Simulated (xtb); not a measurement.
# GFN-FF run of C3H7GeN (SMILES C[CH2][GeH2][C]#N)

What is the energy change on altering one bond length of C3H7GeN at GFN-FF? 

The results are computed with xtb 6.7.1.

15 further runs of the same task are left out: 15 set aside as unsound or not needed.

**1. The structure to begin with**

C3H7GeN: 12 atoms, total charge 0, spin state singlet. As SMILES, `C[CH2][GeH2][C]#N`. The shape comes from GFN2-xTB, which is rough for such elements, and wasn't checked as a minimum. This is one conformer, not always the lowest.

Bond lengths: C1–C2 1.524 Å, C2–Ge3 1.979 Å, Ge3–C4 1.916 Å, C4–N5 1.145 Å, C1–H6 1.089 Å, C1–H7 1.089 Å, C1–H8 1.089 Å, C2–H9 1.092 Å, C2–H10 1.093 Å, Ge3–H11 1.502 Å, Ge3–H12 1.503 Å. Some angles: C1–C2–Ge3 112.4°, C2–Ge3–C4 109.2°, Ge3–C4–N5 179.0°, C1–C2–H9 110.1°, C1–C2–H10 109.9°, Ge3–C2–H9 108.7°, Ge3–C2–H10 108.6°, C2–C1–H6 110.6°, C2–C1–H7 110.8°, C2–C1–H8 110.7°.

**2. Energy and forces at GFN-FF**

Input file mol.coord:

```
$coord
     -1.785999057645      1.343557480086      2.015695268093  c
      0.979879687402      0.766661888761      1.457885910626  c
      1.388211708411     -1.852139472007     -1.181362286810  ge
     -0.111267074218     -0.681832083026     -4.262201685048  c
     -1.020471004559      0.048395886052     -6.084974813079  n
     -1.945850990527      2.795830904123      3.464208137141  h
     -2.763119744905     -0.341303435369      2.681634754411  h
     -2.745205141244      2.012085891195      0.321329030231  h
      1.930657592485      0.129578520366      3.174683197588  h
      1.945189586384      2.482646593488      0.836619549894  h
      0.034336323684     -4.277149418694     -0.593695256574  h
      4.093600320209     -2.426294960452     -1.829840703736  h
$end
```

Launch:

```sh
xtb --gff --grad -- mol.coord > mol.out 2> xtb.err
```

The log of the run:

```text
* xtb version 6.7.1
[...]
         ::                     SUMMARY                     ::
         :::::::::::::::::::::::::::::::::::::::::::::::::::::
         :: total energy              -1.757424964287 Eh    ::
         :: gradient norm              0.060357325216 Eh/a0 ::
         ::.................................................::
         :: bond energy               -1.823601654145 Eh    ::
         :: angle energy               0.017260596739 Eh    ::
         :: torsion energy             0.000020245359 Eh    ::
         :: repulsion energy           0.093186018703 Eh    ::
         :: electrostat energy        -0.038526233463 Eh    ::
         :: dispersion energy         -0.005716255361 Eh    ::
         :: HB energy                  0.000000000000 Eh    ::
         :: XB energy                  0.000000000000 Eh    ::
         :: bonded atm energy         -0.000047682119 Eh    ::
         :: external energy            0.000000000000 Eh    ::
         :: add. restraining           0.000000000000 Eh    ::
         :: total charge              -0.000000000000 e     ::
[...]
molecular dipole:
                 x           y           z       tot (Debye)
 q only:        0.468      -0.209       1.835       4.844
           -------------------------------------------------
          | TOTAL ENERGY               -1.757424964287 Eh   |
          | GRADIENT NORM               0.060357325216 Eh/α |
           -------------------------------------------------
########################################################################
[WARNING] Runtime exception occurred
-1- gfnff_setup: Could not read topology file.
########################################################################
[...]
```

Standard error:

```text
normal termination of xtb
```

Run time: 0.017 s. Hardware: 1 thread of Intel Xeon Platinum 8488C (Sapphire Rapids), shared host.

**3. The distorted shape at the same level**

Input file input.inp:

```
$chrg 0
$spin 0
$end
```

Input file struc.xyz:

```xyz
12
start
C     -0.867571     0.844682     1.013815
C      0.596069     0.539402     0.718635
Ge     0.812149    -0.846408    -0.677995
C      0.018659    -0.227108    -2.308305
N     -0.462471     0.159312    -3.272875
H     -0.952161     1.613192     1.780335
H     -1.462180    -0.180610     1.419060
H     -1.375161     1.198452     0.117195
H      1.099199     0.202272     1.627125
H      1.106889     1.447462     0.389875
H      0.095709    -2.129668    -0.367015
H      2.243779    -1.150238    -1.021155
```

Launch:

```sh
xtb struc.xyz -I input.inp --grad --gff | tee struc.out
```

The log of the run:

```text
* xtb version 6.7.1
[...]
         ::                     SUMMARY                     ::
         :::::::::::::::::::::::::::::::::::::::::::::::::::::
         :: total energy              -1.744390274909 Eh    ::
         :: gradient norm              0.128370144143 Eh/a0 ::
         ::.................................................::
         :: bond energy               -1.804568830004 Eh    ::
         :: angle energy               0.017251537102 Eh    ::
         :: torsion energy             0.000020074455 Eh    ::
         :: repulsion energy           0.087112587692 Eh    ::
         :: electrostat energy        -0.038440396113 Eh    ::
         :: dispersion energy         -0.005729389656 Eh    ::
         :: HB energy                  0.000000000000 Eh    ::
         :: XB energy                  0.000000000000 Eh    ::
         :: bonded atm energy         -0.000035858385 Eh    ::
         :: external energy            0.000000000000 Eh    ::
         :: add. restraining           0.000000000000 Eh    ::
         :: total charge               0.000000000000 e     ::
[...]
molecular dipole:
                 x           y           z       tot (Debye)
 q only:        0.469      -0.211       1.834       4.843
           -------------------------------------------------
          | TOTAL ENERGY               -1.744390274909 Eh   |
          | GRADIENT NORM               0.128370144143 Eh/α |
           -------------------------------------------------
########################################################################
[WARNING] Runtime exception occurred
-1- gfnff_setup: Could not read topology file.
########################################################################
[...]
```

Standard error:

```text
normal termination of xtb
```

Wall time 0.017 s (1 thread of Intel Xeon Platinum 8488C (Sapphire Rapids), shared host).

**4. What came out**

At GFN-FF:

| quantity | value |
| --- | --- |
| first shape: steric energy (arbitrary zero) | -1.75742 Eh |
| first shape: dipole moment (from atomic charges) | 4.84 D |
| first shape: dispersion energy | -15.01 kJ/mol |
| first shape: largest force on an atom | 1.944 eV/Å |
| distorted shape: steric energy (arbitrary zero) | -1.74439 Eh |
| distorted shape: dipole moment (from atomic charges) | 4.84 D |
| distorted shape: dispersion energy | -15.04 kJ/mol |
| distorted shape: largest force on an atom | 4.261 eV/Å |
| energy change with the C1–H7 bond stretched from 1.089 to 1.253 Å | 0.355 eV |

What this shows: With the C1–H7 bond stretched from 1.089 to 1.253 Å the energy rises by 0.35 eV (8.2 kcal/mol). The first shape isn't relaxed at this level, so the change isn't measured from a minimum. The largest force (first shape) is 1.94 eV/Å: the shape isn't a stationary point for this species at this level.
